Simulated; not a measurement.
# As2CO3: one candidate of a structure search, part 3 of 3

The task: take a trial cell of As2CO3 to zero force and stress.

DFT PBE, scalar-relativistic, plane waves, PAW.

**4. Full relaxation**

The end of the coarse run is made exact in the group found at a tolerance of 0.06 Å and reduced to its primitive cell.

input.yaml

```yaml
crystal:
  lattice:
    - [3.9141831471, 0.0, 0.0]
    - [0.0, 5.2922324058, 0.0]
    - [0.0, 0.0, 5.4113607691]
  atoms:
    - { symbol: As, position: [0.0, 0.0, 0.5] }
    - { symbol: As, position: [0.0, 0.0, 0.0] }
    - { symbol: C, position: [0.5, 0.0, 0.5] }
    - { symbol: O, position: [0.0, 0.3180522361, 0.5] }
    - { symbol: O, position: [0.0, 0.6819477639, 0.5] }
    - { symbol: O, position: [0.0, 0.5, 0.0] }
basis:
  ecutwfc: 420
kpoints:
  mp_grid: { grid: [10, 8, 8] }
hamiltonian:
  xc: pbe
scf:
  occupations: { method: gaussian, width: 0.1 }
output:
  forces: true
  stress: true
  eigenvalues: true
  write_density: true
  write_potential: true
  elf: true
  volumetric_format: npy
relax:
  adjacent_minimum: "off"
  f_tol: 0.01
  max_steps: 80
  cell: { stress_tol: 0.05 }
```

The run is started by

```sh
$ dft run input.yaml --threads 1 --pin off --max-ram 2560MiB --backend cpu --events-out ev --progress --plain --runs-dir out
```

The log of the run:

```text
Warning: RAYON_NUM_THREADS=1 ignored (pool sized by the plan → 1); use --threads N
Engine: dft, aarch64-unknown-linux-gnu
Pseudopotentials: kind: paw
Pseudopotential: As, paw, valence charge 15, recommended cutoff 420 eV (normal), As.paw
Pseudopotential: C, paw, valence charge 4, recommended cutoff 420 eV (normal), C.paw
Pseudopotential: O, paw, valence charge 6, recommended cutoff 420 eV (normal), O.paw
Functional definition: PBE
  parameter kappa = 0.804
  parameter beta = 0.06672455060314922
  exchange = pbe_x(kappa = kappa, mu = beta*pi^2/3)
  correlation = pbe_c(beta = beta)
Crystal: 6 atoms, lattice volume = 112.095 Å³
Basis set: ecut = 420 eV, 2163 PW (Γ), exchange–correlation on 54×72×80 points (8 copies of the dense FFT grid, shifted against one another)
Bands: 32, of which v1, the nominal top of the filled ones, is band 26 counted from 1 (25 counted from 0)
Symmetry: 8 space group operations
Space group: Pmmm (ITA 47), of the structure as read, at distance tolerance 4.8e-5 Å
k-points: 150 of 640
Non-local potential: As, projectors of the file, l = 0: 2, l = 1: 2, l = 2: 3, l = 3: 1
Non-local potential: C, projectors of the file, l = 0: 2, l = 1: 2, l = 2: 1
Non-local potential: O, projectors of the file, l = 0: 2, l = 1: 2, l = 2: 1
PAW form: soft (Blöchl's): semilocal exchange-correlation on the pseudo side does not see the compensation charge
PAW one-centre angular grid: As, 590 points (default); XC on 64 Gauss nodes
PAW one-centre angular grid: C, 110 points (default); XC on 64 Gauss nodes
PAW one-centre angular grid: O, 110 points (default); XC on 64 Gauss nodes
Initial density: superposition of atomic densities (neutral atoms: chi_scale 0, normalization atom), corrected by the library's trained network
Initial wavefunctions: pseudopotential atomic-orbital guess
Functional: x = pbe(κ = 0.804, μ = 0.2195149727645171), c = pbe(β = 0.06672455060314922)
SCF iter   1: F=—  HF=-11648.575426 eV  |F-HF|=—  |Δ(HF+E_count)|=         —  Δρ=1.93e-2  dr2=6.04e-1  ethr=1.77e-3  ⟨swp⟩=6.2  Hψ=20556  notcnv=0
preconditioner: auto → LDOS  [metal: Δε(μ)=0.005 eV  Ē_g=8.762 eV  σ=0.100 eV  W_gap=0.03  n_scr=30 (ndim 8)  ℏωp=19.8 eV  f_vac=0.195  D(μ)=8.55/eV (n_scr^D=100)  β→1.0]
SCF iter   2: F=—  HF=-11648.559980 eV  |F-HF|=—  |Δ(HF+E_count)|=   1.54e-2  Δρ=3.00e-2  dr2=1.29e0  ethr=1.16e-3  ⟨swp⟩=2.0  Hψ=6663  notcnv=0  defer=110
SCF iter   3: F=—  HF=-11648.520387 eV  |F-HF|=—  |Δ(HF+E_count)|=   3.96e-2  Δρ=4.57e-3  dr2=1.85e-2  ethr=1.16e-3  ⟨swp⟩=1.6  Hψ=4836  notcnv=0  defer=110
SCF iter   4: F=—  HF=-11648.520174 eV  |F-HF|=—  |Δ(HF+E_count)|=   2.13e-4  Δρ=4.28e-3  dr2=2.82e-2  ethr=3.55e-5  ⟨swp⟩=1.2  Hψ=5334  notcnv=0  defer=78
SCF iter   5: F=—  HF=-11648.519601 eV  |F-HF|=—  |Δ(HF+E_count)|=   5.73e-4  Δρ=2.65e-3  dr2=9.44e-3  ethr=3.55e-5  ⟨swp⟩=1.0  Hψ=4693  notcnv=0  defer=78
SCF iter   6: F=—  HF=-11648.519525 eV  |F-HF|=—  |Δ(HF+E_count)|=   7.66e-5  Δρ=5.12e-4  dr2=4.09e-4  ethr=1.82e-5  ⟨swp⟩=1.0  Hψ=4702  notcnv=0  defer=78
SCF iter   7: F=—  HF=-11648.519635 eV  |F-HF|=—  |Δ(HF+E_count)|=   1.10e-4  Δρ=1.42e-4  dr2=8.85e-6  ethr=7.87e-7  ⟨swp⟩=1.1  Hψ=4788  notcnv=0  defer=75
SCF iter   8: F=—  HF=-11648.519206 eV  |F-HF|=—  |Δ(HF+E_count)|=   4.29e-4  Δρ=1.17e-4  dr2=1.79e-5  ethr=1.70e-8  ⟨swp⟩=2.0  Hψ=8600  notcnv=0  defer=73
SCF iter   9: F=—  HF=-11648.519205 eV  |F-HF|=—  |Δ(HF+E_count)|=   7.37e-7  Δρ=2.72e-5  dr2=5.98e-7  ethr=1.70e-8  ⟨swp⟩=1.0  Hψ=4694  notcnv=0  defer=73
SCF iter  10: F=—  HF=-11648.519205 eV  |F-HF|=—  |Δ(HF+E_count)|=   2.51e-8  Δρ=1.22e-5  dr2=1.37e-7  ethr=1.15e-9  ⟨swp⟩=1.5  Hψ=5070  notcnv=0  defer=73
SCF iter  11: F=-11648.519205 eV  HF=-11648.519205 eV  |F-HF|=6.73e-9  |Δ(HF+E_count)|=   6.21e-9  Δρ=3.20e-6  dr2=8.12e-9  ethr=1.92e-10  ⟨swp⟩=10.3  Hψ=28256  notcnv=0
SCF 1 converged in 11 iterations: F = -11648.519205 eV  dr2 = 8.12e-9
relax step   1: F+E_penalty+E_count = -11648.51920478 eV  Δ(F+E_penalty+E_count) = +0.000e0 eV  max|allowed force component| = 8.953e-2 eV/Å  Δτ_max = 0.0000 Å  P = -0.115 GPa  Ω = 112.095 Å³  (11 SCF iters, dr2 threshold 1.00e-7 eV, accepted)
[... from here on, the SCF cycles and remarks between the steps are left out ...]
relax step   2: F+E_penalty+E_count = -11648.52151536 eV  Δ(F+E_penalty+E_count) = -2.311e-3 eV  max|allowed force component| = 5.785e-2 eV/Å  Δτ_max = 0.0030 Å  P = -0.165 GPa  Ω = 112.390 Å³  energy of the carried Pulay correction = -6.942e-4 eV  (7 SCF iters, dr2 threshold 5.73e-7 eV, accepted)
relax step   3: F+E_penalty+E_count = -11648.53077295 eV  Δ(F+E_penalty+E_count) = -9.258e-3 eV  max|allowed force component| = 2.559e-2 eV/Å  Δτ_max = 0.0222 Å  P = +0.200 GPa  Ω = 112.329 Å³  energy of the carried Pulay correction = -5.499e-4 eV  (9 SCF iters, dr2 threshold 6.00e-7 eV, accepted)
relax step   4: F+E_penalty+E_count = -11648.52970925 eV  Δ(F+E_penalty+E_count) = +1.064e-3 eV  max|allowed force component| = 1.134e-1 eV/Å  Δτ_max = 0.0279 Å  P = +0.069 GPa  Ω = 114.658 Å³  energy of the carried Pulay correction = -5.966e-3 eV  (9 SCF iters, dr2 threshold 6.00e-7 eV, accepted)
relax step   5: F+E_penalty+E_count = -11648.53417486 eV  Δ(F+E_penalty+E_count) = -4.466e-3 eV  max|allowed force component| = 7.061e-3 eV/Å  Δτ_max = 0.0165 Å  P = -0.133 GPa  Ω = 113.459 Å³  energy of the carried Pulay correction = -3.191e-3 eV  (8 SCF iters, dr2 threshold 6.00e-7 eV, accepted)
relax step   6: F+E_penalty+E_count = -11648.53682999 eV  Δ(F+E_penalty+E_count) = -2.655e-3 eV  max|allowed force component| = 4.758e-2 eV/Å  Δτ_max = 0.0092 Å  P = -0.044 GPa  Ω = 113.506 Å³  energy of the carried Pulay correction = -3.302e-3 eV  (7 SCF iters, dr2 threshold 6.00e-7 eV, accepted)
relax step   7: F+E_penalty+E_count = -11648.53468177 eV  Δ(F+E_penalty+E_count) = +2.148e-3 eV  max|allowed force component| = 5.069e-2 eV/Å  Δτ_max = 0.0197 Å  P = +0.182 GPa  Ω = 113.376 Å³  energy of the carried Pulay correction = -2.999e-3 eV  (8 SCF iters, dr2 threshold 1.42e-7 eV, rejected (line search))
relax step   8: F+E_penalty+E_count = -11648.53809695 eV  Δ(F+E_penalty+E_count) = -1.267e-3 eV  max|allowed force component| = 2.112e-2 eV/Å  Δτ_max = 0.0102 Å  P = -0.006 GPa  Ω = 113.275 Å³  energy of the carried Pulay correction = -2.764e-3 eV  (10 SCF iters, accepted)
relax step   9: F+E_penalty+E_count = -11648.53796148 eV  Δ(F+E_penalty+E_count) = +1.355e-4 eV  max|allowed force component| = 6.698e-5 eV/Å  Δτ_max = 0.0024 Å  P = -0.012 GPa  Ω = 113.352 Å³  energy of the carried Pulay correction = -2.943e-3 eV  (7 SCF iters, dr2 threshold 2.79e-8 eV, accepted)
relax step  10: F+E_penalty+E_count = -11648.55391753 eV  Δ(F+E_penalty+E_count) = -1.596e-2 eV  max|allowed force component| = 3.241e-3 eV/Å  Δτ_max = 0.0000 Å  P = +0.176 GPa  Ω = 113.352 Å³  stress off target by 6.22e-1 GPa  SCF on the basis re-selected at this cell (its energy is not comparable with the rows above)  (8 SCF iters)
relax step  11: F+E_penalty+E_count = -11648.55291232 eV  Δ(F+E_penalty+E_count) = +1.005e-3 eV  max|allowed force component| = 1.308e-1 eV/Å  Δτ_max = 0.0057 Å  P = -0.232 GPa  Ω = 115.091 Å³  energy of the carried Pulay correction = -4.814e-3 eV  (6 SCF iters, dr2 threshold 6.00e-7 eV, accepted)
relax step  12: F+E_penalty+E_count = -11648.55371927 eV  Δ(F+E_penalty+E_count) = -8.070e-4 eV  max|allowed force component| = 3.137e-2 eV/Å  Δτ_max = 0.0034 Å  P = -0.022 GPa  Ω = 115.042 Å³  energy of the carried Pulay correction = -4.720e-3 eV  (5 SCF iters, dr2 threshold 6.00e-7 eV, accepted)
relax step  13: F+E_penalty+E_count = -11648.55328249 eV  Δ(F+E_penalty+E_count) = +4.368e-4 eV  max|allowed force component| = 2.151e-3 eV/Å  Δτ_max = 0.0016 Å  P = -0.006 GPa  Ω = 115.218 Å³  energy of the carried Pulay correction = -5.232e-3 eV  (6 SCF iters, dr2 threshold 6.23e-8 eV, accepted)
relax step  14: F+E_penalty+E_count = -11648.55935429 eV  Δ(F+E_penalty+E_count) = -6.072e-3 eV  max|allowed force component| = 3.085e-3 eV/Å  Δτ_max = 0.0000 Å  P = +0.023 GPa  Ω = 115.218 Å³  stress off target by 1.30e-1 GPa  SCF on the basis re-selected at this cell (its energy is not comparable with the rows above)  (7 SCF iters)
relax step  15: F+E_penalty+E_count = -11648.55866851 eV  Δ(F+E_penalty+E_count) = +6.858e-4 eV  max|allowed force component| = 2.312e-4 eV/Å  Δτ_max = 0.0007 Å  P = +0.028 GPa  Ω = 115.540 Å³  energy of the carried Pulay correction = -8.901e-4 eV  (6 SCF iters, dr2 threshold 4.24e-8 eV, accepted)
relax step  16: F+E_penalty+E_count = -11648.55856640 eV  Δ(F+E_penalty+E_count) = +1.021e-4 eV  max|allowed force component| = 7.349e-4 eV/Å  Δτ_max = 0.0006 Å  P = +0.000 GPa  Ω = 115.595 Å³  energy of the carried Pulay correction = -1.001e-3 eV  (6 SCF iters, dr2 threshold 1.14e-8 eV, accepted)
relax step  17: F+E_penalty+E_count = -11648.55967080 eV  Δ(F+E_penalty+E_count) = -1.104e-3 eV  max|allowed force component| = 9.450e-4 eV/Å  Δτ_max = 0.0000 Å  P = +0.005 GPa  Ω = 115.595 Å³  stress off target by 2.59e-2 GPa  SCF on the basis re-selected at this cell (its energy is not comparable with the rows above)  (7 SCF iters)
basis re-selected at this cell: Δ(F+E_penalty+E_count) = -1.104e-3 eV, ΔP = +0.005 GPa vs the last step (what re-selecting the basis moved, of the pressure what is left beyond the Pulay correction that the steps carried, after the strain that the cell walked since its last selection, with what the two solves' SCF thresholds leave and, on support functions, any second-order correction that the steps lacked; it is no measure of the basis error at this ecutwfc). This SCF's stress stands 2.59e-2 GPa from its target on what of the cell is left free (relax.cell.stress_tol is 5.00e-2 GPa) and its largest allowed force component is 9.45e-4 eV/Å (relax.f_tol is 1.00e-2 eV/Å): within both
SCF converged after 7 iterations
Free energy (F): -11648.559671 eV
Harris-Foulkes:  -11648.559671 eV  (|F-HF|=0.00e0)
Internal energy: -11648.534699 eV  (E = F + TS)
E sigma→0 (E₀):  -11648.547185 eV
Entropy (-TS):   -0.024972 eV (-4.162 meV/atom)
Fermi energy:    2.619902 eV
--- Per-component energies (eV) ---
  E_band       = -802.069962
  E_kinetic    = 792.571423
  E_local      = -6325.657687  (includes V_loc(G=0)·N_el)
  E_nonlocal   = -1162.840121
  E_hartree    = 3014.003091
  E_xc         = -415.816017
  E_vxc        = -484.247037  (∫ρ·V_xc dr)
  E_paw        = -4242.675645  (= ΣΔE_a)
  E_vpaw       = 350.090337  (= ΣTr[D̂ρ^β])
  E_aug_tail   = 0.006884  (compensation charges beyond the density's cutoff)
  E_ewald      = -3308.126626
  E_smearing   = -0.024972  (= −TS)
  E_closure    = 0.000000  (closes the sum)
  Σ components = -11648.559671   (vs F -11648.559671, Δ=0.00e0)
--- Forces (eV/Å), atoms counted from 1 ---
  atom   1  As    -0.00000000     0.00000000     0.00000000
  atom   2  As    -0.00000000     0.00000000     0.00000000
  atom   3  C     -0.00000000     0.00000000     0.00000000
  atom   4  O      0.00000000     0.00094499     0.00000000
  atom   5  O     -0.00000000    -0.00094499     0.00000000
  atom   6  O      0.00000000     0.00000000     0.00000000
  max |Σ_I F_I| component: 1.08e-19 eV/Å
--- Stress (GPa, compression-positive) ---
       -0.003167       0.000000      -0.000000
        0.000000      -0.007654       0.000000
       -0.000000       0.000000       0.025879
  P = ⅓ Tr σ = 0.0050 GPa (0.050 kbar)
--- Band table (eV; the first three rows and the last of 150) ---
  k-point 0: bands = ["-33.8958", "-33.8089", "-33.7870", "-33.7601", "-33.7599", "-33.7471", "-33.7090", "-33.6777", "-33.6694", "-33.6655", "-17.2437", "-15.0687", "-12.7606", "-10.1820", "-6.9221", "-4.1278", "-4.0563", "-2.9622", "-0.2882", "0.7909", "1.1227", "1.1542", "1.2244", "1.2976", "2.2256", "2.3567", "3.3007", "3.6631", "3.9396", "4.1690", "6.2341", "8.5188"]
[... 3 lines left out ...]
--- Relaxed structure (14 steps of the walk, 13 accepted, 3 SCFs on fresh bases) ---
  F+E_penalty+E_count = -11648.55967080 eV   max|allowed force component| = 9.450e-4 eV/Å   (the final SCF, on the basis selected at the relaxed cell)
  cell:  # Å, volume = 115.5947 Å³
    - [3.864712665273906, 0.0, 0.0]
    - [0.0, 5.107333663164987, 0.0]
    - [0.0, 0.0, 5.85634208294455]
  atoms:
    - { symbol: As, position: [1.5446686532256282e-34, -1.3657779796887197e-20, 0.49999999999999994] }
    - { symbol: As, position: [-5.589893819740192e-34, -1.3657779796887197e-20, 0.0] }
    - { symbol: C, position: [0.49999999999999994, -1.3657779796887197e-20, 0.49999999999999994] }
    - { symbol: O, position: [2.3278944634986807e-34, 0.3283469530995483, 0.49999999999999994] }
    - { symbol: O, position: [-9.14564289705344e-35, 0.6716530469004518, 0.49999999999999994] }
    - { symbol: O, position: [4.039459086929733e-34, 0.5, 0.0] }
```

Wall time 19 min (1 thread of Arm Neoverse N1, shared host); peak memory 0.67 GiB.

Relaxation path:

| step | energy from step 1 (eV/cell) | largest force component (eV/Å) | pressure (GPa) | volume (Å³) |
| --- | --- | --- | --- | --- |
| 1 | 0.0000 | 0.0895 | -0.11 | 112.10 |
| 2 | -0.0023 | 0.0578 | -0.17 | 112.39 |
| 3 | -0.0116 | 0.0256 | 0.20 | 112.33 |
| 4 | -0.0105 | 0.1134 | 0.07 | 114.66 |
| 5 | -0.0150 | 0.0071 | -0.13 | 113.46 |
| 6 | -0.0176 | 0.0476 | -0.04 | 113.51 |
| 7 | -0.0155 | 0.0507 | 0.18 | 113.38 |
| 8 | -0.0189 | 0.0211 | -0.01 | 113.28 |
| 9 | -0.0188 | 0.0001 | -0.01 | 113.35 |
| 10 | -0.0347 | 0.0032 | 0.18 | 113.35 |
| 11 | -0.0337 | 0.1308 | -0.23 | 115.09 |
| 12 | -0.0345 | 0.0314 | -0.02 | 115.04 |
| 13 | -0.0341 | 0.0022 | -0.01 | 115.22 |
| 14 | -0.0401 | 0.0031 | 0.02 | 115.22 |
| 15 | -0.0395 | 0.0002 | 0.03 | 115.54 |
| 16 | -0.0394 | 0.0007 | 0.00 | 115.59 |
| 17 | -0.0405 | 0.0009 | 0.01 | 115.59 |

Step 1 is the start. Steps 10, 14, 17 each repeat the geometry before them on a plane-wave basis chosen anew, so the energy can jump there without any move. Step 7 was tried and not accepted.

|  | before | after | change |
| --- | --- | --- | --- |
| a (Å) | 3.914 | 3.865 | -1.3 % |
| b (Å) | 5.292 | 5.107 | -3.5 % |
| c (Å) | 5.411 | 5.856 | +8.2 % |
| volume (Å³/atom) | 18.68 | 19.27 | +3.1 % |
| shortest distance (Å) | 1.683 | 1.677 | -0.4 % |
| space group (0.01 Å) | Pmmm | Pmmm | same |

The run keeps the 8 symmetry operations of the start, so it could not have lowered the symmetry.

Density in a lattice plane of the grid's cell (edges 3.86 and 5.11 Å, at 0.500 of the third edge), which holds As and C and O.

Values in e/Å³, 12 rows by 10 columns:
```
10.17  3.87  0.72  0.68  1.08  1.06  1.08  0.68  0.72  3.87
 1.53  0.98  0.41  0.26  0.30  0.35  0.30  0.26  0.41  0.98
 4.01  2.43  0.56  0.15  0.08  0.07  0.08  0.15  0.56  2.43
 7.39  4.60  0.76  0.13  0.03  0.02  0.03  0.13  0.76  4.60
 3.28  1.85  0.40  0.08  0.02  0.01  0.02  0.08  0.40  1.85
 0.76  0.49  0.17  0.05  0.01  0.01  0.01  0.05  0.17  0.49
 3.28  1.85  0.40  0.08  0.02  0.01  0.02  0.08  0.40  1.85
 7.39  4.60  0.76  0.13  0.03  0.02  0.03  0.13  0.76  4.60
 4.01  2.43  0.56  0.15  0.08  0.07  0.08  0.15  0.56  2.43
 1.53  0.98  0.41  0.26  0.30  0.35  0.30  0.26  0.41  0.98
10.17  3.87  0.72  0.68  1.08  1.06  1.08  0.68  0.72  3.87
34.22 11.91  1.23  1.09  1.86  1.50  1.86  1.09  1.23 11.91
```
Columns run along the first of these edges and rows up along the second, over one cell in 10 and 12 even steps from the bottom left corner. Atoms in the plane (fractional): As at (0.00, 1.00), C at (0.50, 1.00), O at (0.00, 0.33), O at (1.00, 0.67).

ELF in the same plane.

Values, 12 rows by 10 columns:
```
0.25 0.37 0.46 0.73 0.74 0.37 0.74 0.73 0.46 0.37
0.60 0.51 0.28 0.25 0.50 0.53 0.50 0.25 0.28 0.51
0.58 0.74 0.59 0.15 0.10 0.17 0.10 0.15 0.59 0.74
0.34 0.79 0.82 0.39 0.04 0.02 0.04 0.39 0.82 0.79
0.73 0.79 0.63 0.26 0.03 0.00 0.03 0.26 0.63 0.79
0.22 0.16 0.09 0.04 0.01 0.00 0.01 0.04 0.09 0.16
0.73 0.79 0.63 0.26 0.03 0.00 0.03 0.26 0.63 0.79
0.34 0.79 0.82 0.39 0.04 0.02 0.04 0.39 0.82 0.79
0.58 0.74 0.59 0.15 0.10 0.17 0.10 0.15 0.59 0.74
0.60 0.51 0.28 0.25 0.50 0.53 0.50 0.25 0.28 0.51
0.25 0.37 0.46 0.73 0.74 0.37 0.74 0.73 0.46 0.37
0.34 0.20 0.58 0.86 0.73 0.03 0.73 0.86 0.58 0.20
```
Columns run along the first of these edges and rows up along the second, over one cell in 10 and 12 even steps from the bottom left corner. Atoms in the plane (fractional): As at (0.00, 1.00), C at (0.50, 1.00), O at (0.00, 0.33), O at (1.00, 0.67).

Both are smooth fields of the valence electrons: close to the nuclei they are not physical.

Outside the cores ELF peaks at 0.89 in the shell around C, 0.6 Å from C; 0.88 beside C, off the lines to its neighbours, 0.8 Å from C; 0.87 beside O, off the lines to its neighbours, 0.6 Å from O.

**5. What came out**

This closing draws on all 3 parts. Changes of volume or cell count from the first structure of part 1.

| quantity | value |
| --- | --- |
| symmetry at the end (tolerance 0.05 Å) | space group Pmmm (No. 47) |
| conventional cell | a = 3.865 Å, b = 5.107 Å, c = 5.856 Å, α = 90.00°, β = 90.00°, γ = 90.00° |
| volume | 19.27 Å³/atom |
| energy over the elements (uncorrected; H, N, O, F and Cl as molecules) | +1.60 eV/atom |
| gap on the mesh | none (metal) |

In words: The space group Pmmm (No. 47) is kept, and the volume per atom grows by 11.1 % from the first guess. The formation energy is positive, so the separate elements lie lower. No finished test with a distortion of lower symmetry is shown, so the end may be a saddle point. Where forces pass 15 eV/Å atoms stand far too close, the PAW spheres overlap strongly and those numbers are rough.
